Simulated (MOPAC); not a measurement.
# MNDOD(5 orbitals) (COSMO thf, active occupied 1, ci CI, root 1) run of C3H7AlOSi (SMILES C=[C]([AlH2])[SiH2]C=O), part 2 of 2

MOPAC 23.2.5.

### Step 3. The distorted shape at the same level

The input, input.mop:

```
MNDOD 1SCF C.I.=(5,1) MECI EPS=7.43 AUX(PRECISION=6) T=10M THREADS=1
excited of C3H7AlOSi

C     -2.773433    -0.793345     0.333549
C     -1.630133    -0.528145    -0.230751
Al    -1.451133     0.763655    -1.725751
Si    -0.037233    -1.336945     0.431049
C      0.656367    -0.278545     1.700449
O      0.025167     0.041255     2.718549
H     -2.904733    -1.434445     1.158349
H     -3.670433    -0.229345    -0.058351
H     -2.692133     1.541955    -2.248351
H      0.031867     1.040955    -2.301451
H     -0.479433    -2.642945     1.052049
H      0.869367    -1.557345    -0.639651
H      2.573800     0.529700     1.432500
```

Launch:

```
mopac input.mop
```

input.out:

```text
MOPAC v23.2.5
MNDOD CALCULATION RESULTS

 *  MNDOD      - The MNDOD Hamiltonian to be used
 *  C.I.=(N,M) - 1 DOUBLY FILLED LEVELS USED IN A C.I. INVOLVING 5 M.O.'S
 *  EPS=7.43   - USE COSMO IMPLICIT SOLVATION MODEL
 *  1SCF       - DO 1 SCF AND THEN STOP
 *  THREADS=1  - MULTI-THREADING NOT USED
 *  AUX        - OUTPUT AUXILIARY INFORMATION
 *  MECI       - M.E.C.I. WORKING TO BE PRINTED
MNDOD 1SCF C.I.=(5,1) MECI EPS=7.43 AUX(PRECISION=6) T=10M THREADS=1
 excited of C3H7AlOSi

   ATOM   CHEMICAL          X               Y               Z
  NUMBER   SYMBOL      (ANGSTROMS)     (ANGSTROMS)     (ANGSTROMS)

     1       C         -2.77343300  *  -0.79334500  *   0.33354900  *
     2       C         -1.63013300  *  -0.52814500  *  -0.23075100  *
     3      Al         -1.45113300  *   0.76365500  *  -1.72575100  *
     4      Si         -0.03723300  *  -1.33694500  *   0.43104900  *
     5       C          0.65636700  *  -0.27854500  *   1.70044900  *
     6       O          0.02516700  *   0.04125500  *   2.71854900  *
     7       H         -2.90473300  *  -1.43444500  *   1.15834900  *
     8       H         -3.67043300  *  -0.22934500  *  -0.05835100  *
     9       H         -2.69213300  *   1.54195500  *  -2.24835100  *
    10       H          0.03186700  *   1.04095500  *  -2.30145100  *
    11       H         -0.47943300  *  -2.64294500  *   1.05204900  *
    12       H          0.86936700  *  -1.55734500  *  -0.63965100  *
    13       H          2.57380000  *   0.52970000  *   1.43250000  *

          CARTESIAN COORDINATES

    NO.       ATOM           X           Y           Z

     1         C         -2.7734     -0.7933      0.3335
     2         C         -1.6301     -0.5281     -0.2308
     3        Al         -1.4511      0.7637     -1.7258
     4        Si         -0.0372     -1.3369      0.4310
     5         C          0.6564     -0.2785      1.7004
     6         O          0.0252      0.0413      2.7185
     7         H         -2.9047     -1.4344      1.1583
     8         H         -3.6704     -0.2293     -0.0584
     9         H         -2.6921      1.5420     -2.2484
    10         H          0.0319      1.0410     -2.3015
    11         H         -0.4794     -2.6429      1.0520
    12         H          0.8694     -1.5573     -0.6397
    13         H          2.5738      0.5297      1.4325

           Empirical Formula: C3 H7 O Al Si  =    13 atoms

      MOLECULAR POINT GROUP   :   C1

      RHF CALCULATION, NO. OF DOUBLY OCCUPIED LEVELS = 16

 -------------------------------------------------------------------------------
 MNDOD 1SCF C.I.=(5,1) MECI EPS=7.43 AUX(PRECISION=6) T=10M THREADS=1
 excited of C3H7AlOSi

     1SCF WAS SPECIFIED, SO BFGS WAS NOT USED
     SCF FIELD WAS ACHIEVED

                              MNDOD CALCULATION

          FINAL HEAT OF FORMATION =         75.25130 KCAL/MOL =     314.85145 KJ/MOL
          VAN DER WAALS AREA      =        170.93 SQUARE ANGSTROMS

          DIELECTRIC ENERGY       =         -0.40416 EV
          COSMO AREA              =        170.93 SQUARE ANGSTROMS
          COSMO VOLUME            =        173.29 CUBIC ANGSTROMS

          IONIZATION POTENTIAL    =          8.991940 EV          STATE:   1 SINGLET A
          HOMO LUMO ENERGIES (EV) =         -8.992 -1.388
          NO. OF FILLED LEVELS    =         16
          MOLECULAR WEIGHT        =        114.1547         POINT GROUP:  C1

          MOLECULAR DIMENSIONS (Angstroms)

            Atom       Atom       Distance
            H    13    H     9     6.50410
            H    10    H     7     5.16916
            H    12    O     6     3.12002

          SCF CALCULATIONS        =          2

          WALL-CLOCK TIME         =      0.031 SECONDS
          COMPUTATION TIME        =      0.031 SECONDS

   ATOM   CHEMICAL          X               Y               Z
  NUMBER   SYMBOL      (ANGSTROMS)     (ANGSTROMS)     (ANGSTROMS)

     1       C         -2.77343300  *  -0.79334500  *   0.33354900  *
     2       C         -1.63013300  *  -0.52814500  *  -0.23075100  *
     3      Al         -1.45113300  *   0.76365500  *  -1.72575100  *
     4      Si         -0.03723300  *  -1.33694500  *   0.43104900  *
     5       C          0.65636700  *  -0.27854500  *   1.70044900  *
     6       O          0.02516700  *   0.04125500  *   2.71854900  *
     7       H         -2.90473300  *  -1.43444500  *   1.15834900  *
     8       H         -3.67043300  *  -0.22934500  *  -0.05835100  *
     9       H         -2.69213300  *   1.54195500  *  -2.24835100  *
    10       H          0.03186700  *   1.04095500  *  -2.30145100  *
    11       H         -0.47943300  *  -2.64294500  *   1.05204900  *
    12       H          0.86936700  *  -1.55734500  *  -0.63965100  *
    13       H          2.57380000  *   0.52970000  *   1.43250000  *

                             CARTESIAN COORDINATES

   1    C       -2.773433000    -0.793345000     0.333549000
   2    C       -1.630133000    -0.528145000    -0.230751000
   3   Al       -1.451133000     0.763655000    -1.725751000
   4   Si       -0.037233000    -1.336945000     0.431049000
   5    C        0.656367000    -0.278545000     1.700449000
   6    O        0.025167000     0.041255000     2.718549000
   7    H       -2.904733000    -1.434445000     1.158349000
   8    H       -3.670433000    -0.229345000    -0.058351000
   9    H       -2.692133000     1.541955000    -2.248351000
  10    H        0.031867000     1.040955000    -2.301451000
  11    H       -0.479433000    -2.642945000     1.052049000
  12    H        0.869367000    -1.557345000    -0.639651000
  13    H        2.573800000     0.529700000     1.432500000

           Empirical Formula: C3 H7 O Al Si  =    13 atoms

      MOLECULAR POINT GROUP   :   C1

                  EIGENVALUES
 -43.98744 -37.32576 -24.82362 -22.04940 -18.23278 -16.26278 -15.76284 -15.47200
 -15.24203 -14.36974 -13.64172 -13.27366 -12.08011 -11.31310 -10.72798  -8.99194
  -1.38782  -0.61272  -0.19381   1.00956   1.53204   1.66364   2.33361   2.34476
   2.60145   2.78380   2.88238   4.24792   4.70495   5.77677   6.28234  11.77080
  12.21868  12.56406  12.81299  13.27833  13.41790  13.87536  13.98606  14.63765
  15.05708

              NET ATOMIC CHARGES AND DIPOLE CONTRIBUTIONS

  ATOM NO.   TYPE          CHARGE      No. of ELECS.   s-Pop       p-Pop       d-Pop
    1          C           0.155955        3.8440     1.20380     2.64024
    2          C          -0.654174        4.6542     1.30467     3.34950
    3         Al           0.864264        2.1357     0.81954     1.14002     0.17618
    4         Si           1.011157        2.9888     0.99776     1.69679     0.29430
    5          C          -0.025861        4.0259     1.46510     2.56077
    6          O          -0.183677        6.1837     1.87698     4.30669
    7          H           0.050602        0.9494     0.94940
    8          H           0.039846        0.9602     0.96015
    9          H          -0.306936        1.3069     1.30694
   10          H          -0.316781        1.3168     1.31678
   11          H          -0.276007        1.2760     1.27601
   12          H          -0.259198        1.2592     1.25920
   13          H          -0.099191        1.0992     1.09919
 DIPOLE           X         Y         Z       TOTAL
 POINT-CHG.    -2.425    -1.319    -0.899     2.903
 HYBRID        -0.211    -0.052     0.229     0.315
 SUM           -2.636    -1.371    -0.670     3.046

          ATOMIC ORBITAL ELECTRON POPULATIONS

     Atom    s        px        py        pz      x^2-y^2     xz        z^2       yz        xy
    1  C   1.20380   0.92191   0.85084   0.86749
    2  C   1.30467   1.05591   1.14842   1.14518
    3 Al   0.81954   0.55771   0.27529   0.30701   0.03311   0.03841   0.03257   0.03880   0.03329
    4 Si   0.99776   0.57934   0.55456   0.56289   0.05221   0.08201   0.03928   0.06417   0.05662
    5  C   1.46510   0.90562   0.77401   0.88113
    6  O   1.87698   1.51894   1.46637   1.32138
    7  H   0.94940
    8  H   0.96015
    9  H   1.30694
   10  H   1.31678
   11  H   1.27601
   12  H   1.25920
   13  H   1.09919

          MULTI-ELECTRON CONFIGURATION INTERACTION CALCULATION

          COMPONENT OF SPIN  =  0.0

           NO OF CONFIGURATIONS CONSIDERED = 25

 CONFIGURATIONS CONSIDERED IN C.I.
 M.O. NUMBER :        16  17  18  19  20
          ENERGY

              1        1   0   0   0   0
          0.0000       1   0   0   0   0

              2        1   0   0   0   0
          1.8604       0   1   0   0   0

              3        1   0   0   0   0
          2.1282       0   0   1   0   0

              4        1   0   0   0   0
          5.4528       0   0   0   1   0

              5        1   0   0   0   0
          6.5198       0   0   0   0   1

              6        0   1   0   0   0
          1.8604       1   0   0   0   0

              7        0   1   0   0   0
          4.2248       0   1   0   0   0

              8        0   1   0   0   0
          4.7661       0   0   1   0   0

              9        0   1   0   0   0
          7.7144       0   0   0   1   0

             10        0   1   0   0   0
          8.8123       0   0   0   0   1

             11        0   0   1   0   0
          2.1282       1   0   0   0   0

             12        0   0   1   0   0
          4.7661       0   1   0   0   0

             13        0   0   1   0   0
          8.1791       0   0   1   0   0

             14        0   0   1   0   0
         10.2646       0   0   0   1   0

             15        0   0   1   0   0
         11.4184       0   0   0   0   1

             16        0   0   0   1   0
          5.4528       1   0   0   0   0

             17        0   0   0   1   0
          7.7144       0   1   0   0   0

             18        0   0   0   1   0
         10.2646       0   0   1   0   0

             19        0   0   0   1   0
         18.9159       0   0   0   1   0

             20        0   0   0   1   0
         19.2117       0   0   0   0   1

             21        0   0   0   0   1
          6.5198       1   0   0   0   0

             22        0   0   0   0   1
          8.8123       0   1   0   0   0

             23        0   0   0   0   1
         11.4184       0   0   1   0   0

             24        0   0   0   0   1
         19.2117       0   0   0   1   0

             25        0   0   0   0   1
         21.1320       0   0   0   0   1

  STATE       ENERGY (EV)        Q.N.  SPIN   SYMMETRY              POLARIZATION
         ABSOLUTE     RELATIVE                                X           Y           Z

    1+   -1.066946    0.000000     1+  SINGLET     A
    2    -0.488869    0.578077     1   TRIPLET     A
    3     0.123032    1.189979     2   TRIPLET     A
    4     0.172159    1.239106     2   SINGLET     A         0.0047      0.0003      0.0017
    5     3.131586    4.198532     3   SINGLET     A         2.6851      0.3691      0.0887
    6     4.021705    5.088651     3   TRIPLET     A
    7     4.044505    5.111452     4   SINGLET     A         0.0331      0.0040      0.0057
    8     4.692823    5.759769     5   SINGLET     A         0.9799      0.1336      0.0223
    9     4.996322    6.063268     4   TRIPLET     A
   10     5.056742    6.123688     6   SINGLET     A         0.0137      0.0027      0.0421
   11     4.441645    5.508591     5   TRIPLET     A
   12     5.108292    6.175238     7   SINGLET     A         0.0012      0.0015      0.0001
   13     6.461628    7.528574     8   SINGLET     A         0.0279      0.0040      0.0012
   14     6.537984    7.604931     6   TRIPLET     A
   15     6.557746    7.624692     9   SINGLET     A         0.0060      0.0007      0.0001
   16     7.281899    8.348846     7   TRIPLET     A
   17     7.319039    8.385985    10   SINGLET     A
   18     7.674356    8.741303     8   TRIPLET     A
   19     7.757297    8.824243    11   SINGLET     A         0.0089      0.0003      0.0005
   20     8.460905    9.527851     9   TRIPLET     A
   21     8.522077    9.589023    12   SINGLET     A         0.0001      0.0000      0.0000
   22    14.254062   15.321008    13   SINGLET     A
   23    14.381267   15.448213    10   TRIPLET     A
   24    17.699740   18.766687    14   SINGLET     A         0.0000      0.0000      0.0000
   25    17.790850   18.857796    15   SINGLET     A
           The "+" symbol indicates the root used.

 *                    *
 * JOB ENDED NORMALLY *
 *                    *

 TOTAL JOB TIME:             0.05 SECONDS

 == MOPAC DONE ==
```

Run time: 0.06 s. Hardware: 1 thread of Arm Neoverse N1, shared host.

The roots found:

```
excited state  energy (eV)    label
            1        0.578  triplet
            2        1.190  triplet
            3        1.239  singlet
            4        4.199  singlet
            5        5.089  triplet
            6        5.111  singlet
            7        5.760  singlet
            8        6.063  triplet
            9        6.124  singlet
           10        5.509  triplet
           11        6.175  singlet
           12        7.529  singlet
           13        7.605  triplet
           14        7.625  singlet
           15        8.349  triplet
           16        8.386  singlet
           17        8.741  triplet
           18        8.824  singlet
           19        9.528  triplet
           20        9.589  singlet
```

### Step 4. Summary of results

This closing draws on all 2 parts.

Level: MNDOD(5 orbitals) (COSMO thf, active occupied 1, ci CI, root 1).

```
                                                          quantity          value
                                        first shape: dipole moment         1.13 D
                                          first shape: HOMO energy      -10.41 eV
                                          first shape: LUMO energy       -0.21 eV
                                        first shape: HOMO–LUMO gap       10.19 eV
                                    first shape: heat of formation   1.0 kcal/mol
    first shape: lowest excitation energy within this active space        4.40 eV
                                    distorted shape: dipole moment         3.05 D
                                      distorted shape: HOMO energy       -8.99 eV
                                      distorted shape: LUMO energy       -1.39 eV
                                    distorted shape: HOMO–LUMO gap        7.60 eV
                                distorted shape: heat of formation  75.3 kcal/mol
distorted shape: lowest excitation energy within this active space        0.58 eV
energy change with the C5–H13 bond stretched from 1.049 to 2.098 Å       3.221 eV
```

With the C5–H13 bond stretched from 1.049 to 2.098 Å the energy rises by 3.22 eV (311 kJ/mol). The first shape isn't relaxed at this level, so the change isn't measured from a minimum.
